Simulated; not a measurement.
**VCoO3: what a guessed cell relaxes into**

The task: take a trial cell of VCoO3 to zero force and stress.

Computed with an electronic-structure code (DFT PBE, scalar-relativistic, plane waves, PAW, unless a step's input says otherwise).

### Step 1. The starting structure

Symmetry: P4/mmm, No. 123, tetragonal system. The conventional cell has a = 3.385 Å, b = 3.385 Å, c = 5.199 Å, α = 90.00°, β = 90.00°, γ = 90.00°. V (site symmetry 4/mmm) is surrounded by 4 Co at 2.39 Å and 2 O at 2.60 Å. Co (site symmetry 4/mmm) has 2 O at 1.68 Å as nearest neighbours. O (site symmetry 4mm) has 1 Co at 1.68 Å as nearest neighbours. O (site symmetry 4/mmm) is surrounded by 8 O at 2.56 Å and 2 V at 2.60 Å.

Coordinates:

```
V Co O
1.0
     3.38460    0.00000    0.00000
     0.00000    3.38460    0.00000
     0.00000    0.00000    5.19932
V Co O
1 1 3
Direct
  0.50000 0.50000 0.50000
  0.00000 0.00000 0.50000
  0.00000 0.00000 0.17688
  0.00000 0.00000 0.82312
  0.50000 0.50000 0.00000
```

The cell is invented: random cell by space group and Wyckoff sites (P4/mmm, No. 123). The dimensions are guesses.

### Step 2. A first look at the guess

Contents of input.yaml:

```yaml
crystal:
  lattice:
    - [3.3845978, 0.0, 0.0]
    - [0.0, 3.3845978, 0.0]
    - [0.0, 0.0, 5.19931665]
  atoms:
    - { symbol: V, position: [0.5, 0.5, 0.5], spin: 2.0 }
    - { symbol: Co, position: [0.0, 0.0, 0.5], spin: 3.0 }
    - { symbol: O, position: [0.0, 0.0, 0.17688078] }
    - { symbol: O, position: [0.0, 0.0, 0.82311922] }
    - { symbol: O, position: [0.5, 0.5, 0.0] }
basis:
  ecutwfc: 420
kpoints:
  mp_grid: { grid: [6, 6, 4] }
hamiltonian:
  xc: pbe
scf:
  occupations: { method: gaussian, width: 0.1 }
  lower_state_search: "off"
output:
  forces: true
  stress: true
  eigenvalues: true
  populations: true
magnetization:
  spin_polarized: true
```

Run with:

```bash
> dft run input.yaml --threads 1 --pin off --max-ram 2560MiB --backend cpu --events-out ev --progress --plain --runs-dir out
```

What it wrote:

```text
Warning: RAYON_NUM_THREADS=1 ignored (pool sized by the plan → 1); use --threads N
Engine: dft, aarch64-unknown-linux-gnu
Pseudopotentials: kind: paw
Pseudopotential: V, paw, valence charge 13, recommended cutoff 420 eV (normal), V.paw
Pseudopotential: Co, paw, valence charge 17, recommended cutoff 420 eV (normal), Co.paw
Pseudopotential: O, paw, valence charge 6, recommended cutoff 420 eV (normal), O.paw
Functional definition: PBE
  parameter kappa = 0.804
  parameter beta = 0.06672455060314922
  exchange = pbe_x(kappa = kappa, mu = beta*pi^2/3)
  correlation = pbe_c(beta = beta)
Crystal: 5 atoms, lattice volume = 59.561 Å³
Basis set: ecut = 420 eV, 1161 PW (Γ), exchange–correlation on 48×48×72 points (8 copies of the dense FFT grid, shifted against one another)
Bands: 32, of which v1, the nominal top of the filled ones, is band 24 counted from 1 (23 counted from 0)
Symmetry: 16 space group operations
Space group: P4/mmm (ITA 123), of the structure as read, at distance tolerance 3.9e-5 Å
Magnetic group: BNS 123.339 (UNI 999), of the structure as read, at distance tolerance 3.9e-5 Å
k-points: 30 of 144
Non-local potential: V, projectors of the file, l = 0: 3, l = 1: 2, l = 2: 3, l = 3: 1
Non-local potential: Co, projectors of the file, l = 0: 3, l = 1: 2, l = 2: 3, l = 3: 1
Non-local potential: O, projectors of the file, l = 0: 2, l = 1: 2, l = 2: 1
PAW form: soft (Blöchl's): semilocal exchange-correlation on the pseudo side does not see the compensation charge
PAW one-centre angular grid: V, 590 points (default); XC on 64 Gauss nodes
PAW one-centre angular grid: Co, 590 points (default); XC on 64 Gauss nodes
PAW one-centre angular grid: O, 110 points (default); XC on 64 Gauss nodes
Initial density: superposition of atomic densities (chi_scale 0.1, normalization cell, long waves kept (reshape's long-wave potential 0.50 eV rms))
Starting moments: Σ|m| = 5 μB on 2 of 5 sites
Initial wavefunctions: pseudopotential atomic-orbital guess
Functional: x = pbe(κ = 0.804, μ = 0.2195149727645171), c = pbe(β = 0.06672455060314922)
SCF iter   1: F=—  HF=-9785.005780 eV  |F-HF|=—  |Δ(HF+E_count)|=         —  Δρ=5.47e-1 (↑3.16e-1 ↓5.47e-1)  dr2=7.49e2  dr2_m=1.63e1  M=0.584 μB ∫|m|=0.644 μB  β_m=0.30  ethr=3.10e-3  ⟨swp⟩=5.6  Hψ=7939  notcnv=0
preconditioner: auto → Kerker (q_TF=auto, 2.632 Å⁻¹)  [metal: Δε(μ)=0.024 eV  Ē_g=10.074 eV  σ=0.100 eV  W_gap=0.14  n_scr=20 (ndim 8)  ℏωp=27.2 eV  f_vac=0.000  D(μ)=2.62/eV (n_scr^D=20)]
spin=Collinear: Kerker preconditioning applied to the charge; magnetization (m = ρ↑ − ρ↓) channel mixes plain (no charge-response kernel on spin).
SCF iter   2: F=—  HF=-9747.728535 eV  |F-HF|=—  |Δ(HF+E_count)|=    3.73e1  Δρ=2.68e-1 (↑2.68e-1 ↓1.66e-1)  dr2=1.10e2  dr2_m=2.80e0  M=2.000 μB ∫|m|=2.115 μB  β_m=0.30  ethr=3.10e-3  ⟨swp⟩=4.2  Hψ=5994  notcnv=0  defer=112
preconditioner: auto → Resta (q_TF=auto, 2.632 Å⁻¹)  ε∞=8.1  [insulator: Δε(μ)=0.166 eV  Ē_g=10.225 eV  σ=0.100 eV  W_gap=0.76  n_scr=20 (ndim 8)  ℏωp=27.2 eV  f_vac=0.000  D(μ)=0.57/eV (n_scr^D=2)  ε∞_Penn≈8.1]
spin=Collinear: Resta preconditioning applied to the charge; magnetization (m = ρ↑ − ρ↓) channel mixes plain (no charge-response kernel on spin).
SCF iter   3: F=—  HF=-9733.251290 eV  |F-HF|=—  |Δ(HF+E_count)|=    1.45e1  Δρ=1.34e-1 (↑1.34e-1 ↓1.06e-1)  dr2=2.76e1  dr2_m=2.69e0  M=1.547 μB ∫|m|=1.658 μB  β_m=0.30  ethr=3.10e-3  ⟨swp⟩=3.2  Hψ=4614  notcnv=0  defer=94
SCF iter   4: F=—  HF=-9733.597424 eV  |F-HF|=—  |Δ(HF+E_count)|=   3.46e-1  Δρ=2.37e-1 (↑2.37e-1 ↓1.40e-1)  dr2=8.89e1  dr2_m=1.50e0  M=2.548 μB ∫|m|=2.632 μB  β_m=0.30  ethr=3.10e-3  ⟨swp⟩=3.2  Hψ=4522  notcnv=0  defer=90
SCF iter   5: F=—  HF=-9730.296332 eV  |F-HF|=—  |Δ(HF+E_count)|=    3.30e0  Δρ=9.57e-2 (↑9.57e-2 ↓5.22e-2)  dr2=1.78e1  dr2_m=1.38e0  M=2.302 μB ∫|m|=3.083 μB  β_m=0.30  ethr=3.10e-3  ⟨swp⟩=2.6  Hψ=4270  notcnv=0  defer=86
SCF iter   6: F=—  HF=-9735.543941 eV  |F-HF|=—  |Δ(HF+E_count)|=    5.25e0  Δρ=3.09e-1 (↑3.09e-1 ↓2.26e-1)  dr2=1.68e2  dr2_m=1.19e0  M=2.587 μB ∫|m|=2.834 μB  β_m=0.30  ethr=3.10e-3  ⟨swp⟩=3.1  Hψ=4221  notcnv=0  defer=76
SCF iter   7: F=—  HF=-9729.793509 eV  |F-HF|=—  |Δ(HF+E_count)|=    5.75e0  Δρ=8.98e-2 (↑8.98e-2 ↓2.72e-2)  dr2=7.00e0  dr2_m=1.03e0  M=2.458 μB ∫|m|=3.518 μB  β_m=0.30  ethr=3.10e-3  ⟨swp⟩=2.9  Hψ=4047  notcnv=0  defer=96
SCF iter   8: F=—  HF=-9729.938936 eV  |F-HF|=—  |Δ(HF+E_count)|=   1.45e-1  Δρ=9.03e-2 (↑9.03e-2 ↓5.03e-2)  dr2=9.74e0  dr2_m=5.90e-1  M=2.197 μB ∫|m|=3.382 μB  β_m=0.30  ethr=3.10e-3  ⟨swp⟩=2.3  Hψ=2459  notcnv=0  defer=77
SCF iter   9: F=—  HF=-9732.828814 eV  |F-HF|=—  |Δ(HF+E_count)|=    2.89e0  Δρ=1.73e-1 (↑1.63e-1 ↓1.73e-1)  dr2=8.76e1  dr2_m=1.27e0  M=3.071 μB ∫|m|=3.857 μB  β_m=0.30  ethr=3.10e-3  ⟨swp⟩=2.9  Hψ=3581  notcnv=0  defer=75
SCF iter  10: F=—  HF=-9729.629017 eV  |F-HF|=—  |Δ(HF+E_count)|=    3.20e0  Δρ=2.45e-2 (↑2.23e-2 ↓2.45e-2)  dr2=1.16e-1  dr2_m=2.65e-1  M=1.903 μB ∫|m|=3.392 μB  β_m=0.30  ethr=3.10e-3  ⟨swp⟩=2.2  Hψ=3635  notcnv=0  defer=91
SCF iter  11: F=—  HF=-9729.686905 eV  |F-HF|=—  |Δ(HF+E_count)|=   5.79e-2  Δρ=2.22e-2 (↑2.22e-2 ↓1.89e-2)  dr2=2.01e-1  dr2_m=1.81e-1  M=1.946 μB ∫|m|=3.608 μB  β_m=0.30  ethr=2.42e-4  ⟨swp⟩=2.5  Hψ=3178  notcnv=0  defer=67
Mixer restart at iter 11: flushing history
spin-set hold released at iteration 11 (site moments contracting): the magnetisation degrees of freedom join the quasi-Newton model from the next iteration; the mixer history was flushed
SCF iter  12: F=—  HF=-9729.788592 eV  |F-HF|=—  |Δ(HF+E_count)|=   1.02e-1  Δρ=3.93e-2 (↑3.93e-2 ↓2.98e-2)  dr2=1.65e0  dr2_m=2.35e-1  M=1.731 μB ∫|m|=3.702 μB  β_m=0.18  ethr=2.42e-4  ⟨swp⟩=2.2  Hψ=2976  notcnv=0  defer=67  recentre
SCF iter  13: F=—  HF=-9729.731853 eV  |F-HF|=—  |Δ(HF+E_count)|=   5.67e-2  Δρ=2.29e-2 (↑2.29e-2 ↓1.93e-2)  dr2=3.67e-1  dr2_m=1.58e-1  M=1.991 μB ∫|m|=3.794 μB  β_m=0.07  ethr=2.42e-4  ⟨swp⟩=2.1  Hψ=3331  notcnv=0  defer=70
SCF iter  14: F=—  HF=-9729.744726 eV  |F-HF|=—  |Δ(HF+E_count)|=   1.29e-2  Δρ=1.66e-2 (↑1.66e-2 ↓1.59e-2)  dr2=4.30e-2  dr2_m=1.36e-1  M=1.836 μB ∫|m|=3.728 μB  β_m=0.06  ethr=2.42e-4  ⟨swp⟩=1.9  Hψ=2308  notcnv=0  defer=70
SCF iter  15: F=—  HF=-9729.800055 eV  |F-HF|=—  |Δ(HF+E_count)|=   5.53e-2  Δρ=1.58e-2 (↑1.58e-2 ↓1.28e-2)  dr2=2.44e-2  dr2_m=1.09e-1  M=1.863 μB ∫|m|=4.016 μB  β_m=0.29  ethr=8.96e-5  ⟨swp⟩=1.7  Hψ=2291  notcnv=0  defer=70
SCF iter  16: F=—  HF=-9729.877404 eV  |F-HF|=—  |Δ(HF+E_count)|=   7.73e-2  Δρ=1.79e-2 (↑1.79e-2 ↓7.89e-3)  dr2=1.94e-1  dr2_m=8.18e-2  M=1.916 μB ∫|m|=4.462 μB  β_m=0.64  ethr=5.07e-5  ⟨swp⟩=2.0  Hψ=3257  notcnv=0  defer=70
SCF iter  17: F=—  HF=-9729.890550 eV  |F-HF|=—  |Δ(HF+E_count)|=   1.31e-2  Δρ=9.07e-3 (↑5.29e-3 ↓9.07e-3)  dr2=1.38e-2  dr2_m=2.65e-2  M=2.074 μB ∫|m|=4.563 μB  β_m=0.66  ethr=5.07e-5  ⟨swp⟩=2.0  Hψ=3143  notcnv=0  defer=70
SCF iter  18: F=—  HF=-9729.915906 eV  |F-HF|=—  |Δ(HF+E_count)|=   2.54e-2  Δρ=1.52e-2 (↑1.52e-2 ↓5.19e-3)  dr2=3.07e-1  dr2_m=3.09e-2  M=2.215 μB ∫|m|=4.582 μB  β_m=0.66  ethr=2.88e-5  ⟨swp⟩=2.0  Hψ=3100  notcnv=0  defer=69  recentre
SCF iter  19: F=—  HF=-9729.909718 eV  |F-HF|=—  |Δ(HF+E_count)|=   6.19e-3  Δρ=7.29e-3 (↑7.29e-3 ↓4.21e-3)  dr2=3.19e-2  dr2_m=1.07e-2  M=2.282 μB ∫|m|=4.783 μB  β_m=0.96  ethr=2.88e-5  ⟨swp⟩=2.1  Hψ=2523  notcnv=0  defer=70
SCF iter  20: F=—  HF=-9729.917516 eV  |F-HF|=—  |Δ(HF+E_count)|=   7.80e-3  Δρ=7.52e-3 (↑7.52e-3 ↓4.69e-3)  dr2=7.19e-2  dr2_m=9.67e-3  M=2.375 μB ∫|m|=5.006 μB  β_m=0.86  ethr=2.88e-5  ⟨swp⟩=2.0  Hψ=3348  notcnv=0  defer=70
SCF iter  21: F=—  HF=-9729.914889 eV  |F-HF|=—  |Δ(HF+E_count)|=   2.63e-3  Δρ=4.14e-3 (↑3.41e-3 ↓4.14e-3)  dr2=1.28e-2  dr2_m=5.24e-3  M=2.396 μB ∫|m|=4.997 μB  β_m=0.93  ethr=2.88e-5  ⟨swp⟩=1.6  Hψ=2399  notcnv=0  defer=70
SCF iter  22: F=—  HF=-9729.915085 eV  |F-HF|=—  |Δ(HF+E_count)|=   1.96e-4  Δρ=1.59e-3 (↑1.28e-3 ↓1.59e-3)  dr2=3.98e-4  dr2_m=9.57e-4  M=2.369 μB ∫|m|=4.966 μB  β_m=0.93  ethr=2.67e-5  ⟨swp⟩=1.6  Hψ=2245  notcnv=0  defer=70
SCF iter  23: F=—  HF=-9729.915329 eV  |F-HF|=—  |Δ(HF+E_count)|=   2.44e-4  Δρ=1.35e-3 (↑1.35e-3 ↓8.34e-4)  dr2=4.48e-4  dr2_m=5.51e-4  M=2.376 μB ∫|m|=4.965 μB  β_m=0.96  ethr=8.30e-7  ⟨swp⟩=2.0  Hψ=2650  notcnv=0  defer=69
SCF iter  24: F=—  HF=-9729.915476 eV  |F-HF|=—  |Δ(HF+E_count)|=   1.47e-4  Δρ=8.35e-4 (↑5.43e-4 ↓8.35e-4)  dr2=2.52e-4  dr2_m=2.07e-4  M=2.384 μB ∫|m|=4.971 μB  β_m=0.96  ethr=8.30e-7  ⟨swp⟩=2.0  Hψ=2475  notcnv=0  defer=69
SCF iter  25: F=—  HF=-9729.915555 eV  |F-HF|=—  |Δ(HF+E_count)|=   7.88e-5  Δρ=1.79e-4 (↑1.79e-4 ↓5.73e-5)  dr2=2.76e-5  dr2_m=4.47e-6  M=2.390 μB ∫|m|=4.983 μB  β_m=0.95  ethr=5.25e-7  ⟨swp⟩=2.1  Hψ=2783  notcnv=0  defer=70
SCF iter  26: F=—  HF=-9729.915412 eV  |F-HF|=—  |Δ(HF+E_count)|=   1.42e-4  Δρ=9.45e-5 (↑9.45e-5 ↓7.53e-5)  dr2=1.05e-5  dr2_m=9.17e-7  M=2.390 μB ∫|m|=4.983 μB  β_m=0.98  ethr=5.75e-8  ⟨swp⟩=2.1  Hψ=2576  notcnv=0  defer=69
SCF iter  27: F=—  HF=-9729.915413 eV  |F-HF|=—  |Δ(HF+E_count)|=   4.31e-8  Δρ=6.28e-5 (↑6.28e-5 ↓3.75e-5)  dr2=5.22e-6  dr2_m=3.37e-7  M=2.390 μB ∫|m|=4.983 μB  β_m=0.87  ethr=2.19e-8  ⟨swp⟩=1.7  Hψ=2230  notcnv=0  defer=69
SCF iter  28: F=—  HF=-9729.915412 eV  |F-HF|=—  |Δ(HF+E_count)|=   2.17e-7  Δρ=1.45e-5 (↑1.45e-5 ↓4.88e-6)  dr2=2.18e-7  dr2_m=2.96e-8  M=2.390 μB ∫|m|=4.983 μB  β_m=0.88  ethr=1.09e-8  ⟨swp⟩=1.0  Hψ=1852  notcnv=0  defer=69
SCF iter  29: F=—  HF=-9729.915412 eV  |F-HF|=—  |Δ(HF+E_count)|=   3.26e-8  Δρ=1.55e-5 (↑1.55e-5 ↓1.50e-5)  dr2=5.17e-7  dr2_m=1.43e-8  M=2.390 μB ∫|m|=4.983 μB  β_m=0.88  ethr=2.08e-10  ⟨swp⟩=8.1  Hψ=7116  notcnv=0
iter 30 met the thresholds in force, and the SCF goes on: an eigenvalue changes by 0.80 meV, over its tolerance of 0.50 meV (output.eigenvalues, Limitations)
SCF iter  30: F=-9729.915412 eV  HF=-9729.915412 eV  |F-HF|=3.76e-8  |Δ(HF+E_count)|=   2.39e-8  Δρ=6.14e-6 (↑6.14e-6 ↓2.04e-6)  dr2=4.21e-8  dr2_m=3.74e-9  M=2.390 μB ∫|m|=4.983 μB  β_m=0.90  ethr=2.08e-10  ⟨swp⟩=2.6  Hψ=5670  notcnv=0
SCF iter  31: F=-9729.915412 eV  HF=-9729.915412 eV  |F-HF|=3.04e-9  |Δ(HF+E_count)|=  6.69e-10  Δρ=1.59e-6 (↑1.59e-6 ↓1.29e-6)  dr2=3.57e-9  dr2_m=1.37e-10  M=2.390 μB ∫|m|=4.983 μB  ethr=8.76e-11  ⟨swp⟩=2.0  Hψ=4821  notcnv=0
SCF 1 converged in 31 iterations: F = -9729.915412 eV  dr2 = 3.57e-9
SCF converged after 31 iterations
an eigenvalue changed by more than its tolerance at an iteration that met the thresholds in force, so the SCF went on 1 time: the last check found none over its tolerance
Magnetization: 2.3898 μB (25.1949 up, 22.8051 down)
Absolute magnetization: 4.9801 μB (∫|ρ↑−ρ↓|, with the PAW one-centre terms)
Spin contamination: 1.1373 ħ² per cell (⟨S²⟩ above its minimum at these occupations)
Per-site moments (μB) at R_I (Å): [(1.7309331714115375, 0.9872247230872413), (0.8648900893243308, 0.6929996454484179), (0.26092219688503615, 0.6929996454484179), (0.26092219688503615, 0.6929996454484179), (-1.2514657617633953, 1.0576039989392536)]
Free energy (F): -9729.915412 eV
Harris-Foulkes:  -9729.915412 eV  (|F-HF|=3.04e-9)
Internal energy: -9729.885552 eV  (E = F + TS)
E sigma→0 (E₀):  -9729.900482 eV
Entropy (-TS):   -0.029860 eV (-5.972 meV/atom)
Fermi energy:    8.466474 eV
--- Per-component energies (eV) ---
  E_band       = -680.749578
  E_kinetic    = 1299.859892
  E_local      = -6454.130308  (includes V_loc(G=0)·N_el)
  E_nonlocal   = 556.084981
  E_hartree    = 2676.335900
  E_xc         = -503.881957
  E_vxc        = -643.542188  (∫ρ·V_xc dr)
  E_paw        = -3099.703115  (= ΣΔE_a)
  E_vpaw       = -791.704744  (= ΣTr[D̂ρ^β])
  E_aug_tail   = 0.007098  (compensation charges beyond the density's cutoff)
  E_ewald      = -4204.458043
  E_smearing   = -0.029860  (= −TS)
  E_closure    = -0.000000  (closes the sum)
  Σ components = -9729.915412   (vs F -9729.915412, Δ=0.00e0)
--- Forces (eV/Å), atoms counted from 1 ---
  atom   1  V      0.00000000     0.00000000     0.00000000
  atom   2  Co    -0.00000000     0.00000000     0.00000000
  atom   3  O      0.00000000     0.00000000     3.23896097
  atom   4  O      0.00000000     0.00000000    -3.23896097
  atom   5  O      0.00000000     0.00000000     0.00000000
  max |Σ_I F_I| component: 4.44e-16 eV/Å
--- Stress (GPa, compression-positive) ---
       12.382921       0.000000       0.000000
        0.000000      12.382921       0.000000
        0.000000       0.000000     -12.842760
  P = ⅓ Tr σ = 3.9744 GPa (39.744 kbar)
--- Band table (eV; the first three rows and the last of 60) ---
  k-point 0 ↑: bands = ["-87.9603", "-56.7820", "-51.9480", "-50.8954", "-50.8954", "-30.6395", "-30.6016", "-30.6016", "-11.2290", "-8.7865", "-6.8564", "0.9568", "3.2339", "3.8090", "3.8090", "4.2178", "4.6972", "4.6972", "4.8103", "6.5584", "8.3323", "8.3323", "8.3384", "8.5394", "8.5394", "9.0404", "9.0404", "9.0847", "9.1058", "10.3723", "12.1184", "16.0289"]
  k-point 1 ↑: bands = ["-87.9603", "-56.7820", "-51.9480", "-50.8954", "-50.8954", "-30.6396", "-30.6016", "-30.6016", "-11.0427", "-9.1428", "-6.8118", "1.7394", "3.1793", "3.4611", "3.4611", "4.2197", "4.8105", "5.3774", "5.3774", "6.1998", "6.8509", "7.8064", "7.8064", "8.4596", "8.4596", "9.0854", "9.2548", "9.2548", "9.8860", "10.3724", "13.0118", "15.3111"]
  k-point 2 ↑: bands = ["-87.9603", "-56.7820", "-51.9480", "-50.8954", "-50.8954", "-30.6398", "-30.6016", "-30.6016", "-10.7726", "-9.5665", "-6.7747", "3.0304", "3.1200", "3.2577", "3.2577", "4.2216", "4.8107", "5.1287", "5.9469", "6.2160", "6.2160", "7.0426", "7.0426", "8.3933", "8.3933", "9.0862", "9.3924", "9.3924", "10.3725", "10.6055", "14.0069", "14.2433"]
  k-point 29 ↓: bands = ["-86.7749", "-54.8614", "-50.4496", "-49.9315", "-49.9315", "-28.8602", "-28.8602", "-28.5127", "-9.8590", "-9.0684", "-8.8851", "2.7340", "2.7340", "3.4403", "5.0651", "5.2442", "5.6847", "5.6847", "5.9237", "6.1142", "6.1142", "6.5461", "7.2979", "9.0926", "9.0926", "10.5914", "10.6957", "10.6957", "11.1739", "12.3821", "12.3821", "12.7344"]
--- Löwdin populations: 5 sites ---
  site symbol       q [e]    m [muB]
     0      V     12.1844     2.1242
     1     Co     16.4744     0.8726
     2      O      6.3959     0.3587
     3      O      6.3959     0.3587
     4      O      6.2995    -1.3274
  spilling = 0.005206 (of n_electrons = 48.000000)
```

Run time: 16 s. Hardware: 1 thread of Arm Neoverse V2, shared host; peak memory 0.39 GiB.

Per atom:

```csv
atom,moment in the atom's sphere (μB),Löwdin electrons
V1,1.73,12.18
Co2,0.86,16.47
O3,0.26,6.40
O4,0.26,6.40
O5,-1.25,6.30
```

The Löwdin counts miss 0.25 of the 48 electrons, which the atomic orbitals do not span, so they are no charges.

The probe gives pressure 4.0 GPa, largest force 3.24 eV/Å, gap on this mesh none (metal). A guess like this is first relaxed loosely on the coarse mesh.

(Continued in part 2 of 3.)
